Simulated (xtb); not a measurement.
# GFN0-xTB run of C4H8F2 (SMILES C[C@H](F)[C@@H](C)F)

Aim: the electronic atomisation energy of C4H8F2 at GFN0-xTB, from 4 runs. 

The calculation is run with xtb 6.7.1.

7 further runs of the same task are left out: 7 set aside as unsound or not needed.

### Step 1. The system as given

The species is C4H8F2 (14 atoms), meant as a singlet with charge 0. SMILES: `C[C@H](F)[C@@H](C)F`. The shape is that of a GFN2-xTB optimisation. This is one conformer, not always the lowest.

Bond lengths: C1–C2 1.519 Å, C2–F3 1.384 Å, C2–C4 1.536 Å, C4–C5 1.521 Å, C4–F6 1.382 Å, C1–H7 1.086 Å, C1–H8 1.088 Å, C1–H9 1.087 Å, C2–H10 1.098 Å, C4–H11 1.098 Å, C5–H12 1.087 Å, C5–H13 1.087 Å, C5–H14 1.086 Å. Some angles: C1–C2–F3 108.9°, C1–C2–C4 113.7°, F3–C2–C4 108.6°, C2–C4–C5 112.7°, C2–C4–F6 109.8°, C5–C4–F6 108.6°, C1–C2–H10 111.4°, F3–C2–H10 105.2°, C4–C2–H10 108.6°, C2–C1–H7 110.0°.

### Step 2. Energy and forces at GFN0-xTB

input.xyz

```xyz
14

C     -1.10987     1.24939    -0.34661
C     -0.91418    -0.24129    -0.12677
F     -2.01684    -0.74491     0.54156
C      0.34761    -0.58711     0.67841
C      1.60124    -0.62225    -0.18233
F      0.52933     0.34093     1.68559
H     -0.29253     1.64784    -0.94088
H     -1.13941     1.76143     0.61235
H     -2.04845     1.42038    -0.86827
H     -0.88148    -0.78518    -1.08015
H      0.19193    -1.54829     1.18593
H      2.46838    -0.78680     0.45193
H      1.72999     0.32301    -0.70319
H      1.53428    -1.42714    -0.90758
```

Command:

```bash
xtb --gfn 0 --grad --parallel 1 -- input.xyz | tee input.out
```

The program printed:

```text
* xtb version 6.7.1
[...]
          :  # basis functions                  40          :
[...]
          :  # electrons                        38          :
[...]
 Zeroth order Hamiltonian       ...        0 min,  0.000 sec ( 10.711%)
[...]
         ::                     SUMMARY                     ::
         :::::::::::::::::::::::::::::::::::::::::::::::::::::
         :: total energy             -20.646815336635 Eh    ::
         :: gradient norm              0.028378075816 Eh/a0 ::
         :: HOMO-LUMO gap              7.429857865162 eV    ::
         ::.................................................::
         :: H0 energy                -20.763966346380 Eh    ::
         :: repulsion energy           0.212322997440 Eh    ::
         :: electrostat energy        -0.065921843148 Eh    ::
         :: -> Gsolv                   0.000000000000 Eh    ::
         ::    -> Gsasa                0.000000000000 Eh    ::
         ::    -> Gshift               0.000000000000 Eh    ::
         :: dispersion energy         -0.003474998923 Eh    ::
         :: short-range corr.         -0.025775145624 Eh    ::
         :: add. restraining           0.000000000000 Eh    ::
         :: total charge              -0.000000000000 e     ::
         :::::::::::::::::::::::::::::::::::::::::::::::::::::
[...]
        19        2.0000           -0.4228946             -11.5075 (HOMO)
        20                         -0.1498524              -4.0777 (LUMO)
[...]
          | TOTAL ENERGY              -20.646815336635 Eh   |
          | GRADIENT NORM               0.028378075816 Eh/α |
          | HOMO-LUMO GAP               7.429857865162 eV   |
           -------------------------------------------------
[...]
```

Standard error:

```text
normal termination of xtb
```

It took 0.038 s on 1 thread of Intel Xeon Platinum 8488C (Sapphire Rapids), shared host.

### Step 3. The C atom: the energy at GFN0-xTB

.CHRG

```
0
```

.UHF

```
2
```

coord

```
$coord
      0.000000000000      0.000000000000      0.000000000000  c
$end
```

Run the same way, it converges to -1.87986 Eh (log not shown).

### Step 4. The F atom: the energy at GFN0-xTB

coord

```
$coord angs
     0.0000000     0.0000000     0.0000000  F
$end
```

Command:

```bash
xtb coord --json --uhf 1 --sp --gfn 0 > coord.out 2> xtb.err
```

The program printed:

```text
* xtb version 6.7.1
[...]
          :  # basis functions                   4          :
[...]
          :  # electrons                         7          :
[...]
 Zeroth order Hamiltonian       ...        0 min,  0.000 sec ( 19.396%)
[...]
         ::                     SUMMARY                     ::
         :::::::::::::::::::::::::::::::::::::::::::::::::::::
         :: total energy              -3.780996724521 Eh    ::
         :: gradient norm              0.000000000000 Eh/a0 ::
         :: HOMO-LUMO gap              0.000000000000 eV    ::
         ::.................................................::
         :: H0 energy                 -3.780996724521 Eh    ::
         :: repulsion energy           0.000000000000 Eh    ::
         :: electrostat energy         0.000000000000 Eh    ::
         :: -> Gsolv                   0.000000000000 Eh    ::
         ::    -> Gsasa                0.000000000000 Eh    ::
         ::    -> Gshift               0.000000000000 Eh    ::
         :: dispersion energy          0.000000000000 Eh    ::
         :: short-range corr.          0.000000000000 Eh    ::
         :: add. restraining           0.000000000000 Eh    ::
         :: total charge               0.000000000000 e     ::
         :::::::::::::::::::::::::::::::::::::::::::::::::::::
[...]
         4        1.6667           -0.4445449             -12.0967 (HOMO)
      -------------------------------------------------------------
[...]
          | TOTAL ENERGY               -3.780996724521 Eh   |
          | GRADIENT NORM               0.000000000000 Eh/α |
          | HOMO-LUMO GAP     ************************ eV   |
           -------------------------------------------------
[...]
```

Standard error:

```text
normal termination of xtb
```

Run time: 0.026 s. Hardware: 1 thread of Intel Xeon Platinum 8488C (Sapphire Rapids), shared host.

### Step 5. The H atom: a single-point energy at GFN0-xTB

coord

```
$coord
      0.000000000000      0.000000000000      0.000000000000  h
$end
```

Run the same way, it converges to -0.43814 Eh (log not shown).

### Step 6. Summary of results

At GFN0-xTB:

| quantity | value |
| --- | --- |
| molecule: total energy | -20.64682 Eh |
| molecule: dipole moment | 3.45 D |
| molecule: HOMO energy | -11.51 eV |
| molecule: LUMO energy | -4.08 eV |
| molecule: HOMO–LUMO gap | 7.43 eV |
| molecule: dispersion energy | -9.12 kJ/mol |
| molecule: largest force on an atom | 0.824 eV/Å |
| molecule: mean polarisability (D4 model) | 53.6 bohr³ |
| C atom: total energy | -1.87986 Eh |
| C atom: dipole moment | 0.00 D |
| C atom: HOMO energy (partly filled) | -9.80 eV |
| C atom: LUMO energy | -9.80 eV |
| C atom: mean polarisability (D4 model) | 12.3 bohr³ |
| F atom: total energy | -3.78100 Eh |
| F atom: dipole moment | 0.00 D |
| F atom: HOMO energy (partly filled) | -12.10 eV |
| F atom: mean polarisability (D4 model) | 3.6 bohr³ |
| H atom: total energy | -0.43814 Eh |
| H atom: dipole moment | 0.00 D |
| H atom: HOMO energy (partly filled) | -11.92 eV |
| H atom: mean polarisability (D4 model) | 5.0 bohr³ |
| electronic atomisation energy | 56.063 eV |

In words: The method runs without spin polarisation, so open shells lack the exchange term that lowers high spin: such energies come out too high. The largest force (molecule) is 0.82 eV/Å: the shape isn't a stationary point for this species at this level. Taking the molecule apart into free atoms costs 56.06 eV (5409 kJ/mol), before zero-point energy and without spin-orbit coupling. Tight-binding and semi-empirical models aren't fitted to free atoms, so this value can be far from the true one.
